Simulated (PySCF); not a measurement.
# TcH4 (quartet): changing the method

Starting from one script, swap the method and compare what comes out for TcH4 (quartet).

Program: PySCF 2.14.0. Level of theory: method and basis as typed in the scripts. These are calculated values, not measurements.

3 further runs of the same task are left out: 3 that didn't finish.

### Step 1. The system as given

TcH4 (quartet): 5 atoms, charge 0, spin multiplicity 4.

Bond lengths: Tc1–H2 1.687 Å, Tc1–H3 1.687 Å, Tc1–H4 1.687 Å, Tc1–H5 1.687 Å. Angles: H2–Tc1–H3 32.2°, H2–Tc1–H4 157.4°, H2–Tc1–H5 157.4°, H3–Tc1–H4 157.4°, H3–Tc1–H5 157.4°, H4–Tc1–H5 32.2°.

### Step 2. The base run

input.py reads:

```python
from pyscf import gto, scf

mol = gto.M(
    atom='Tc 0 0 0; H 1.3801 0.9123 -0.3311; H 0.9123 1.3801 0.3311; H -1.3803 -0.9121 -0.3308; H -0.9121 -1.3803 0.3308',
    basis='jorge-dzp',
    charge=0,
    spin=3,
    symmetry=True,
    verbose=4,
)
mf = scf.UHF(mol)
mf.level_shift = 0.3
mf.kernel()
mf.nuc_grad_method().kernel()
mf.dip_moment()
print('orbital energies (hartree):', [e[max(0, n-3):n+3].round(4) for e, n in zip(mf.mo_energy, mol.nelec)])
```

Command:

```console
> OMP_NUM_THREADS=1 python input.py
```

The program printed:

```text
[lines on the frontier levels of each cycle are left out]
PySCF version 2.14.0

[INPUT] verbose = 4
[INPUT] num. atoms = 5
[INPUT] num. electrons = 47
[INPUT] charge = 0
[INPUT] spin (= nelec alpha-beta = 2S) = 3
[INPUT] symmetry True subgroup None
[INPUT] Mole.unit = angstrom
[INPUT] Symbol           X                Y                Z      unit          X                Y                Z       unit  Magmom
[INPUT]  1 Tc     0.000000000000   0.000000000000   0.000000000000 AA    0.000000000000   0.000000000000   0.000000000000 Bohr   0.0
[INPUT]  2 H      1.380100000000   0.912300000000  -0.331100000000 AA    2.608011024512   1.723997143441  -0.625688319843 Bohr   0.0
[INPUT]  3 H      0.912300000000   1.380100000000   0.331100000000 AA    1.723997143441   2.608011024512   0.625688319843 Bohr   0.0
[INPUT]  4 H     -1.380300000000  -0.912100000000  -0.330800000000 AA   -2.608388969737  -1.723619198216  -0.625121402006 Bohr   0.0
[INPUT]  5 H     -0.912100000000  -1.380300000000   0.330800000000 AA   -1.723619198216  -2.608388969737   0.625121402006 Bohr   0.0

nuclear repulsion = 55.7173859180422
point group symmetry = C2
symmetry origin: [-9.44870659e-18 -9.44870659e-18  0.00000000e+00]
symmetry axis x: [ 0.69676348 -0.69676348  0.17041512]
symmetry axis y: [-0.12050169  0.12050169  0.98537236]
symmetry axis z: [7.07106781e-01 7.07106781e-01 3.98094304e-18]
num. orbitals of irrep A = 36
num. orbitals of irrep B = 32
number of shells = 30
number of NR pGTOs = 139
number of NR cGTOs = 68
basis = jorge-dzp
ecp = {}

******** <class 'pyscf.scf.uhf_symm.SymAdaptedUHF'> ********
method = SymAdaptedUHF
initial guess = minao
damping factor = 0
level_shift factor = 0.3
DIIS = <class 'pyscf.scf.diis.CDIIS'>
diis_start_cycle = 1
diis_space = 8
diis_damp = 0
SCF conv_tol = 1e-09
SCF conv_tol_grad = None
SCF max_cycles = 50
direct_scf = True
direct_scf_tol = 1e-13
number electrons alpha = 25  beta = 22
Freeze 0 electrons in irreps []
    47 free electrons in irreps A B
Set gradient conv threshold to 3.16228e-05
init E= -4192.7473688969

cycle= 1 E= -4205.52432312661  delta_E= -12.8  |g|= 0.937  |ddm|= 2.22
cycle= 2 E= -4205.61055776655  delta_E= -0.0862  |g|= 0.15  |ddm|= 0.836
cycle= 3 E= -4205.62486028939  delta_E= -0.0143  |g|= 0.0579  |ddm|= 0.23
cycle= 4 E= -4205.63101709034  delta_E= -0.00616  |g|= 0.0362  |ddm|= 0.22
cycle= 5 E= -4205.63488019033  delta_E= -0.00386  |g|= 0.0219  |ddm|= 0.212
cycle= 6 E= -4205.6369471261  delta_E= -0.00207  |g|= 0.0149  |ddm|= 0.15
cycle= 7 E= -4205.63826827724  delta_E= -0.00132  |g|= 0.0113  |ddm|= 0.119
cycle= 8 E= -4205.63912879774  delta_E= -0.000861  |g|= 0.00892  |ddm|= 0.0952
cycle= 9 E= -4205.63984557889  delta_E= -0.000717  |g|= 0.00748  |ddm|= 0.101
cycle= 10 E= -4205.64026670119  delta_E= -0.000421  |g|= 0.00596  |ddm|= 0.0786
cycle= 11 E= -4205.64055030302  delta_E= -0.000284  |g|= 0.00467  |ddm|= 0.0787
cycle= 12 E= -4205.64063093478  delta_E= -8.06e-05  |g|= 0.00294  |ddm|= 0.0331
cycle= 13 E= -4205.64067004815  delta_E= -3.91e-05  |g|= 0.00194  |ddm|= 0.0281
cycle= 14 E= -4205.64068100102  delta_E= -1.1e-05  |g|= 0.00108  |ddm|= 0.0114
cycle= 15 E= -4205.64068420195  delta_E= -3.2e-06  |g|= 0.000563  |ddm|= 0.00475
cycle= 16 E= -4205.64068510664  delta_E= -9.05e-07  |g|= 0.000291  |ddm|= 0.00233
cycle= 17 E= -4205.64068534252  delta_E= -2.36e-07  |g|= 0.000141  |ddm|= 0.00128
cycle= 18 E= -4205.64068539757  delta_E= -5.5e-08  |g|= 6.63e-05  |ddm|= 0.000672
cycle= 19 E= -4205.64068540964  delta_E= -1.21e-08  |g|= 3.25e-05  |ddm|= 0.00033
cycle= 20 E= -4205.64068541257  delta_E= -2.93e-09  |g|= 1.48e-05  |ddm|= 0.000174
cycle= 21 E= -4205.64068541319  delta_E= -6.2e-10  |g|= 6.82e-06  |ddm|= 8.1e-05
Extra cycle  E= -4205.64068541335  delta_E= -1.62e-10  |g|= 3.68e-06  |ddm|= 4.08e-05
converged SCF energy = -4205.64068541335  <S^2> = 4.0203468  2S+1 = 4.1329635

******** <class 'pyscf.grad.uhf.Gradients'> for <class 'pyscf.scf.uhf_symm.SymAdaptedUHF'> ********
unit = Eh/Bohr
--------------- SymAdaptedUHF gradients ---------------
         x                y                z
0 Tc    -0.0000022636    -0.0000022636    -0.0000000000
1 H    -0.0190591391     0.0121751723     0.0221040772
2 H     0.0121751723    -0.0190591391    -0.0221040772
3 H     0.0190757721    -0.0121895417     0.0220870838
4 H    -0.0121895417     0.0190757721    -0.0220870838
----------------------------------------------
Dipole moment(X, Y, Z, Debye): -0.00007, -0.00007, -0.00000
orbital energies (hartree): [array([-0.3687, -0.3687, -0.319 ,  0.0288,  0.0288,  0.123 ]), array([-0.5977, -0.2792, -0.2792,  0.0485,  0.0718,  0.0718])]
```

Wall time 8.2 s (1 thread of Arm Neoverse N1, shared host); peak memory 0.15 GiB.

Base result: E(SCF) = -4205.640685 Eh, ⟨S²⟩ = 4.020, μ = 0.00 D.

No relativity is included for the heavy element. No search for the lowest state was made; open d or f shells can end in a higher solution. The quartet is typed in the script; nothing here shows that it is the ground state.

### Step 3. Polarisability

Edit 1 changes step after the SCF: gradient → polarizability.

Changes to input.py since step 2:

```diff
@@ -1,2 +1,3 @@
 from pyscf import gto, scf
+from pyscf.prop.polarizability import uhf as pol
 
@@ -13,3 +14,4 @@
 mf.kernel()
-mf.nuc_grad_method().kernel()
+print('polarizability (a.u.)')
+print(pol.Polarizability(mf).polarizability().round(4))
 mf.dip_moment()
```

Command:

```console
> OMP_NUM_THREADS=1 python input.py
```

The program printed:

```text
[lines on the frontier levels of each cycle are left out]
PySCF version 2.14.0

[INPUT] verbose = 4
[INPUT] num. atoms = 5
[INPUT] num. electrons = 47
[INPUT] charge = 0
[INPUT] spin (= nelec alpha-beta = 2S) = 3
[INPUT] symmetry True subgroup None
[INPUT] Mole.unit = angstrom
[INPUT] Symbol           X                Y                Z      unit          X                Y                Z       unit  Magmom
[INPUT]  1 Tc     0.000000000000   0.000000000000   0.000000000000 AA    0.000000000000   0.000000000000   0.000000000000 Bohr   0.0
[INPUT]  2 H      1.380100000000   0.912300000000  -0.331100000000 AA    2.608011024512   1.723997143441  -0.625688319843 Bohr   0.0
[INPUT]  3 H      0.912300000000   1.380100000000   0.331100000000 AA    1.723997143441   2.608011024512   0.625688319843 Bohr   0.0
[INPUT]  4 H     -1.380300000000  -0.912100000000  -0.330800000000 AA   -2.608388969737  -1.723619198216  -0.625121402006 Bohr   0.0
[INPUT]  5 H     -0.912100000000  -1.380300000000   0.330800000000 AA   -1.723619198216  -2.608388969737   0.625121402006 Bohr   0.0

nuclear repulsion = 55.7173859180422
point group symmetry = C2
symmetry origin: [-9.44870659e-18 -9.44870659e-18  0.00000000e+00]
symmetry axis x: [ 0.69676348 -0.69676348  0.17041512]
symmetry axis y: [-0.12050169  0.12050169  0.98537236]
symmetry axis z: [7.07106781e-01 7.07106781e-01 3.98094304e-18]
num. orbitals of irrep A = 36
num. orbitals of irrep B = 32
number of shells = 30
number of NR pGTOs = 139
number of NR cGTOs = 68
basis = jorge-dzp
ecp = {}

******** <class 'pyscf.scf.uhf_symm.SymAdaptedUHF'> ********
method = SymAdaptedUHF
initial guess = minao
damping factor = 0
level_shift factor = 0.3
DIIS = <class 'pyscf.scf.diis.CDIIS'>
diis_start_cycle = 1
diis_space = 8
diis_damp = 0
SCF conv_tol = 1e-09
SCF conv_tol_grad = None
SCF max_cycles = 50
direct_scf = True
direct_scf_tol = 1e-13
number electrons alpha = 25  beta = 22
Freeze 0 electrons in irreps []
    47 free electrons in irreps A B
Set gradient conv threshold to 3.16228e-05
init E= -4192.7473688969

cycle= 1 E= -4205.52432312661  delta_E= -12.8  |g|= 0.937  |ddm|= 2.22
cycle= 2 E= -4205.61055776655  delta_E= -0.0862  |g|= 0.15  |ddm|= 0.836
cycle= 3 E= -4205.62486028939  delta_E= -0.0143  |g|= 0.0579  |ddm|= 0.23
cycle= 4 E= -4205.63101709034  delta_E= -0.00616  |g|= 0.0362  |ddm|= 0.22
cycle= 5 E= -4205.63488019033  delta_E= -0.00386  |g|= 0.0219  |ddm|= 0.212
cycle= 6 E= -4205.6369471261  delta_E= -0.00207  |g|= 0.0149  |ddm|= 0.15
cycle= 7 E= -4205.63826827724  delta_E= -0.00132  |g|= 0.0113  |ddm|= 0.119
cycle= 8 E= -4205.63912879774  delta_E= -0.000861  |g|= 0.00892  |ddm|= 0.0952
cycle= 9 E= -4205.63984557889  delta_E= -0.000717  |g|= 0.00748  |ddm|= 0.101
cycle= 10 E= -4205.64026670119  delta_E= -0.000421  |g|= 0.00596  |ddm|= 0.0786
cycle= 11 E= -4205.64055030302  delta_E= -0.000284  |g|= 0.00467  |ddm|= 0.0787
cycle= 12 E= -4205.64063093478  delta_E= -8.06e-05  |g|= 0.00294  |ddm|= 0.0331
cycle= 13 E= -4205.64067004815  delta_E= -3.91e-05  |g|= 0.00194  |ddm|= 0.0281
cycle= 14 E= -4205.64068100102  delta_E= -1.1e-05  |g|= 0.00108  |ddm|= 0.0114
cycle= 15 E= -4205.64068420195  delta_E= -3.2e-06  |g|= 0.000563  |ddm|= 0.00475
cycle= 16 E= -4205.64068510664  delta_E= -9.05e-07  |g|= 0.000291  |ddm|= 0.00233
cycle= 17 E= -4205.64068534252  delta_E= -2.36e-07  |g|= 0.000141  |ddm|= 0.00128
cycle= 18 E= -4205.64068539757  delta_E= -5.5e-08  |g|= 6.63e-05  |ddm|= 0.000672
cycle= 19 E= -4205.64068540964  delta_E= -1.21e-08  |g|= 3.25e-05  |ddm|= 0.00033
cycle= 20 E= -4205.64068541257  delta_E= -2.93e-09  |g|= 1.48e-05  |ddm|= 0.000174
cycle= 21 E= -4205.64068541319  delta_E= -6.2e-10  |g|= 6.82e-06  |ddm|= 8.1e-05
Extra cycle  E= -4205.64068541335  delta_E= -1.62e-10  |g|= 3.68e-06  |ddm|= 4.08e-05
converged SCF energy = -4205.64068541335  <S^2> = 4.0203468  2S+1 = 4.1329635
polarizability (a.u.)
Isotropic polarizability 59.4648367602
Polarizability anisotropy 4.92805866808
[[61.1075  4.9294 -0.    ]
 [ 4.9294 61.1075  0.    ]
 [-0.      0.     56.1795]]
Dipole moment(X, Y, Z, Debye): -0.00007, -0.00007, -0.00000
orbital energies (hartree): [array([-0.3687, -0.3687, -0.319 ,  0.0288,  0.0288,  0.123 ]), array([-0.5977, -0.2792, -0.2792,  0.0485,  0.0718,  0.0718])]
```

Run time: 4.2 s. Hardware: 1 thread of Arm Neoverse N1, shared host.

Result: E(SCF) = -4205.640685 Eh (no change), ⟨S²⟩ = 4.020, μ = 0.00 D, α(xx, yy, zz) = 61.1, 61.1, 56.2 bohr³.

### Step 4. Stability test

Edit 2 changes step after the SCF: gradient → stability; point-group symmetry: on → off.

Changes to input.py since step 2:

```diff
@@ -7,3 +7,2 @@
     spin=3,
-    symmetry=True,
     verbose=4,
@@ -13,3 +12,3 @@
 mf.kernel()
-mf.nuc_grad_method().kernel()
+mf.stability(internal=True, external=True)
 mf.dip_moment()
```

Command:

```console
> OMP_NUM_THREADS=1 python input.py
```

The program printed:

```text
PySCF version 2.14.0

[INPUT] verbose = 4
[INPUT] num. atoms = 5
[INPUT] num. electrons = 47
[INPUT] charge = 0
[INPUT] spin (= nelec alpha-beta = 2S) = 3
[INPUT] symmetry False subgroup None
[INPUT] Mole.unit = angstrom
[INPUT] Symbol           X                Y                Z      unit          X                Y                Z       unit  Magmom
[INPUT]  1 Tc     0.000000000000   0.000000000000   0.000000000000 AA    0.000000000000   0.000000000000   0.000000000000 Bohr   0.0
[INPUT]  2 H      1.380100000000   0.912300000000  -0.331100000000 AA    2.608011024512   1.723997143441  -0.625688319843 Bohr   0.0
[INPUT]  3 H      0.912300000000   1.380100000000   0.331100000000 AA    1.723997143441   2.608011024512   0.625688319843 Bohr   0.0
[INPUT]  4 H     -1.380300000000  -0.912100000000  -0.330800000000 AA   -2.608388969737  -1.723619198216  -0.625121402006 Bohr   0.0
[INPUT]  5 H     -0.912100000000  -1.380300000000   0.330800000000 AA   -1.723619198216  -2.608388969737   0.625121402006 Bohr   0.0

nuclear repulsion = 55.7173859180422
number of shells = 30
number of NR pGTOs = 139
number of NR cGTOs = 68
basis = jorge-dzp
ecp = {}

******** <class 'pyscf.scf.uhf.UHF'> ********
method = UHF
initial guess = minao
damping factor = 0
level_shift factor = 0.3
DIIS = <class 'pyscf.scf.diis.CDIIS'>
diis_start_cycle = 1
diis_space = 8
diis_damp = 0
SCF conv_tol = 1e-09
SCF conv_tol_grad = None
SCF max_cycles = 50
direct_scf = True
direct_scf_tol = 1e-13
number electrons alpha = 25  beta = 22
Set gradient conv threshold to 3.16228e-05
init E= -4192.7473688969
[... the frontier-level lines of each cycle are left out ...]

cycle= 1 E= -4205.52432312662  delta_E= -12.8  |g|= 0.937  |ddm|= 2.22
cycle= 2 E= -4205.61055776656  delta_E= -0.0862  |g|= 0.15  |ddm|= 0.836
cycle= 3 E= -4205.62486028939  delta_E= -0.0143  |g|= 0.0579  |ddm|= 0.23
cycle= 4 E= -4205.63101709034  delta_E= -0.00616  |g|= 0.0362  |ddm|= 0.22
cycle= 5 E= -4205.63488019033  delta_E= -0.00386  |g|= 0.0219  |ddm|= 0.212
cycle= 6 E= -4205.6369471261  delta_E= -0.00207  |g|= 0.0149  |ddm|= 0.15
cycle= 7 E= -4205.63826827725  delta_E= -0.00132  |g|= 0.0113  |ddm|= 0.119
cycle= 8 E= -4205.63912879774  delta_E= -0.000861  |g|= 0.00892  |ddm|= 0.0952
cycle= 9 E= -4205.6398455789  delta_E= -0.000717  |g|= 0.00748  |ddm|= 0.101
cycle= 10 E= -4205.64026670121  delta_E= -0.000421  |g|= 0.00596  |ddm|= 0.0786
cycle= 11 E= -4205.64055030302  delta_E= -0.000284  |g|= 0.00467  |ddm|= 0.0787
cycle= 12 E= -4205.64063093478  delta_E= -8.06e-05  |g|= 0.00294  |ddm|= 0.0331
cycle= 13 E= -4205.64067004815  delta_E= -3.91e-05  |g|= 0.00194  |ddm|= 0.0281
cycle= 14 E= -4205.64068100102  delta_E= -1.1e-05  |g|= 0.00108  |ddm|= 0.0114
cycle= 15 E= -4205.64068420194  delta_E= -3.2e-06  |g|= 0.000563  |ddm|= 0.00475
cycle= 16 E= -4205.64068510664  delta_E= -9.05e-07  |g|= 0.000291  |ddm|= 0.00233
cycle= 17 E= -4205.64068534252  delta_E= -2.36e-07  |g|= 0.000141  |ddm|= 0.00128
cycle= 18 E= -4205.64068539756  delta_E= -5.5e-08  |g|= 6.63e-05  |ddm|= 0.000672
cycle= 19 E= -4205.64068540964  delta_E= -1.21e-08  |g|= 3.25e-05  |ddm|= 0.00033
cycle= 20 E= -4205.64068541257  delta_E= -2.93e-09  |g|= 1.48e-05  |ddm|= 0.000174
cycle= 21 E= -4205.64068541318  delta_E= -6.1e-10  |g|= 6.82e-06  |ddm|= 8.1e-05
Extra cycle  E= -4205.64068541337  delta_E= -1.83e-10  |g|= 3.68e-06  |ddm|= 4.08e-05
converged SCF energy = -4205.64068541337  <S^2> = 4.0203468  2S+1 = 4.1329635
uhf_internal: lowest eigs of H = [0.10245616 0.10263265 0.11855209]
<class 'pyscf.scf.uhf.UHF'> wavefunction is stable in the internal stability analysis
uhf_real2complex: lowest eigs of H = [0.06428301 0.06428817 0.10694064]
<class 'pyscf.scf.uhf.UHF'> wavefunction is stable in the real -> complex stability analysis
uhf_external: lowest eigs of H = [9.15034160e-06 1.78780935e-02 2.01490453e-02]
<class 'pyscf.scf.uhf.UHF'> wavefunction is stable in the UHF/UKS -> GHF/GKS stability analysis
Dipole moment(X, Y, Z, Debye): -0.00007, -0.00007,  0.00000
orbital energies (hartree): [array([-0.3687, -0.3687, -0.319 ,  0.0288,  0.0288,  0.123 ]), array([-0.5977, -0.2792, -0.2792,  0.0485,  0.0718,  0.0718])]
```

Wall time 7.5 s (1 thread of Arm Neoverse N1, shared host).

Result: E(SCF) = -4205.640685 Eh (no change), ⟨S²⟩ = 4.020, μ = 0.00 D, internal stable; real -> complex stable; UHF/UKS -> GHF/GKS stable.

[end of part 1 of 3]
